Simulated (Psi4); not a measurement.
**BClF2 (chlorodifluoroborane): PBE0/pcseg-2 (sweep point 10)**

What is the vertical singlet–triplet gap of BClF2 (chlorodifluoroborane) at PBE0/pcseg-2 (sweep point 10)? The job is set up through a Python script.

The results are computed with Psi4 1.11.

## Step 1: The structure to begin with

BClF2: 4 atoms, total charge 0, spin state singlet. As SMILES, `FB(F)Cl`. Geometry: relaxed at PBE0-D4/def2-TZVP.

Bond lengths: F1–B2 1.310 Å, B2–F3 1.310 Å, B2–Cl4 1.740 Å. Angles: F1–B2–F3 119.0°, F1–B2–Cl4 120.5°, F3–B2–Cl4 120.5°.

## Step 2: A single-point energy at PBE0/pcseg-2 (sweep point 10)

File run.py:

```python
import psi4

psi4.set_memory(1600000000)
psi4.set_num_threads(1)
psi4.set_output_file('psi4.out', False)

molecule = psi4.geometry("""
0 1
F     -0.32824543    -2.37028348    -1.03235738
B     -0.12680062    -0.07804569    -0.11716302
F     -1.91164695     1.56866166    -0.60036599
Cl     2.47157280     0.76590600     1.71152495
units bohr
symmetry c1
""")

psi4.set_options({
    'puream': True,
    'scf_type': 'pk',
    'dft_radial_points': 99,
    'dft_spherical_points': 590,
})

e_tot = psi4.energy('pbe0/pcseg-2')
print(f'pbe0/pcseg-2 energy: {e_tot:.10f} Eh')
for k, v in sorted(psi4.core.scalar_variables().items()):
    print(f'{k:45s} {v:18.10f}')
```

Launch:

```sh
$ python run.py
```

psi4.out:

```text
[...]
  Running in c1 symmetry.
[...]
  Nuclear repulsion =  142.136300707000061
[...]
  Multiplicity = 1
[...]
  Nalpha       = 20
  Nbeta        = 20
[...]
    Number of basis functions: 124
[...]
   @RKS iter   1:  -684.55823139265306   -3.54054e-01   4.22980e-03 DIIS/ADIIS
[...]
   @RKS iter   7:  -684.64208577927286   -2.49326e-07   7.17943e-07 DIIS
[...]
    Orbital Energies [Eh]
    ---------------------
    Doubly Occupied:
       1A   -101.710234     2A    -24.807573     3A    -24.807519
       4A     -9.554928     5A     -7.286606     6A     -7.282068
       7A     -7.280591     8A     -6.945341     9A     -1.301113
      10A     -1.272600    11A     -0.890884    12A     -0.626576
      13A     -0.586064    14A     -0.549512    15A     -0.541730
      16A     -0.483475    17A     -0.471092    18A     -0.444357
      19A     -0.379834    20A     -0.365795
[...]
  @RKS Final Energy:  -684.64208577927286
   => Energetics <=
    Nuclear Repulsion Energy =            142.1363007070000606
    One-Electron Energy =               -1229.9595912234376556
    Two-Electron Energy =                 443.2414894847842675
    DFT Exchange-Correlation Energy =     -40.0602847476195194
    Empirical Dispersion Energy =           0.0000000000000000
    VV10 Nonlocal Energy =                  0.0000000000000000
    Total Energy =                       -684.6420857792727475
[...]
 Multipole Moments:
 ------------------------------------------------------------------------------------
     Multipole            Electronic (a.u.)      Nuclear  (a.u.)        Total (a.u.)
 ------------------------------------------------------------------------------------
 L = 1.  Multiply by 2.5417464519 to convert [e a0] to [Debye]
 Dipole X            :         -0.9145512            0.9901965            0.0756453
 Dipole Y            :         -0.2967411            0.3216348            0.0248937
 Dipole Z            :         -0.6434638            0.6969061            0.0534423
 Magnitude           :                                                    0.0959062
[...]
```

Standard output:

```text
pbe0/pcseg-2 energy: -684.6420857793 Eh
CURRENT ENERGY                                   -684.6420857793
CURRENT REFERENCE ENERGY                         -684.6420857793
DD SOLVATION ENERGY                                 0.0000000000
DFT FUNCTIONAL TOTAL ENERGY                      -684.6420857793
DFT TOTAL ENERGY                                 -684.6420857793
DFT VV10 ENERGY                                     0.0000000000
DFT XC ENERGY                                     -40.0602847476
GRID ELECTRONS ALPHA                               19.9999999560
GRID ELECTRONS BETA                                19.9999999560
GRID ELECTRONS TOTAL                               39.9999999120
NUCLEAR REPULSION ENERGY                          142.1363007070
ONE-ELECTRON ENERGY                             -1229.9595912234
PCM POLARIZATION ENERGY                             0.0000000000
PE ENERGY                                           0.0000000000
SCF ITERATION ENERGY                             -684.6420857793
SCF ITERATIONS                                      7.0000000000
SCF TOTAL ENERGY                                 -684.6420857793
TWO-ELECTRON ENERGY                               443.2414894848
XC GRID RADIAL POINTS                              99.0000000000
XC GRID SPHERICAL POINTS                          590.0000000000
XC GRID TOTAL POINTS                           225612.0000000000
```

Run time: 12 s. Hardware: 1 thread of Intel Xeon Platinum 8488C (Sapphire Rapids), shared host; peak memory 0.8 GiB.

## Step 3: The triplet at the same level

File job.py:

```python
import psi4

psi4.set_memory('1600 MB')
psi4.set_num_threads(1)
psi4.set_output_file('output.dat', False)

mol = psi4.geometry("""
0 3
F     -0.32824543    -2.37028348    -1.03235738
B     -0.12680062    -0.07804569    -0.11716302
F     -1.91164695     1.56866166    -0.60036599
Cl     2.47157280     0.76590600     1.71152495
units bohr
symmetry c1
""")

psi4.set_options(dict(reference='uks', puream=True, scf_type='pk', dft_radial_points=99, dft_spherical_points=590, maxiter=150))

result = psi4.energy('pbe0/pcseg-2')
print(f'pbe0/pcseg-2 energy: {result:.10f} Eh')
```

Launch:

```sh
$ python job.py
```

output.dat:

```text
[...]
  Running in c1 symmetry.
[...]
  Nuclear repulsion =  142.136300707000061
[...]
  Multiplicity = 3
[...]
  Nalpha       = 21
  Nbeta        = 19
[...]
    Number of basis functions: 124
[...]
   @UKS iter   1:  -684.17892055053073    2.52569e-02   5.18235e-03 ADIIS/DIIS
[...]
   @UKS iter  10:  -684.35027420339566   -5.06921e-08   6.76393e-07 DIIS
[...]
   @S^2 Observed:                2.006675326E+00
[...]
    Orbital Energies [Eh]
    ---------------------
    Alpha Occupied:
       1A   -101.830765     2A    -24.766637     3A    -24.766634
       4A     -9.668745     5A     -7.411954     6A     -7.394661
       7A     -7.390532     8A     -6.839123     9A     -1.260209
      10A     -1.233382    11A     -0.984509    12A     -0.602332
      13A     -0.555456    14A     -0.554942    15A     -0.516115
      16A     -0.492702    17A     -0.455025    18A     -0.452149
      19A     -0.449234    20A     -0.434168    21A     -0.086404
    Alpha Virtual:
      22A      0.013967    23A      0.071321    24A      0.086897
      25A      0.096335    26A      0.096555    27A      0.175192
[...]
  @UKS Final Energy:  -684.35027420339566
   => Energetics <=
    Nuclear Repulsion Energy =            142.1363007070000606
    One-Electron Energy =               -1229.1726437007278037
    Two-Electron Energy =                 442.7331353234040421
    DFT Exchange-Correlation Energy =     -40.0470665330719484
    Empirical Dispersion Energy =           0.0000000000000000
    VV10 Nonlocal Energy =                  0.0000000000000000
    Total Energy =                       -684.3502742033956565
[...]
 Multipole Moments:
 ------------------------------------------------------------------------------------
     Multipole            Electronic (a.u.)      Nuclear  (a.u.)        Total (a.u.)
 ------------------------------------------------------------------------------------
 L = 1.  Multiply by 2.5417464519 to convert [e a0] to [Debye]
 Dipole X            :          0.1649561            0.9901965            1.1551525
 Dipole Y            :          0.0538109            0.3216348            0.3754457
 Dipole Z            :          0.1157743            0.6969061            0.8126805
 Magnitude           :                                                    1.4614330
[...]
```

On the terminal:

```text
pbe0/pcseg-2 energy: -684.3502742034 Eh
```

Wall time 21 s (1 thread of Intel Xeon Platinum 8488C (Sapphire Rapids), shared host); peak memory 0.8 GiB.

## Step 4: Outcome

At PBE0/pcseg-2 (sweep point 10):

```
                                        quantity          value
                           singlet: total energy  -684.64209 Eh
                          singlet: dipole moment         0.24 D
                            singlet: HOMO energy       -9.95 eV
                            singlet: LUMO energy       -0.23 eV
                          singlet: HOMO–LUMO gap        9.72 eV
                           triplet: total energy  -684.35027 Eh
                          triplet: dipole moment         3.71 D
     triplet: HOMO energy (highest over α and β)       -2.35 eV
                                   triplet: ⟨S²⟩          2.007
vertical energy of the triplet above the singlet       7.941 eV
```

At this shape the triplet lies 7.94 eV (183 kcal/mol) above the singlet.
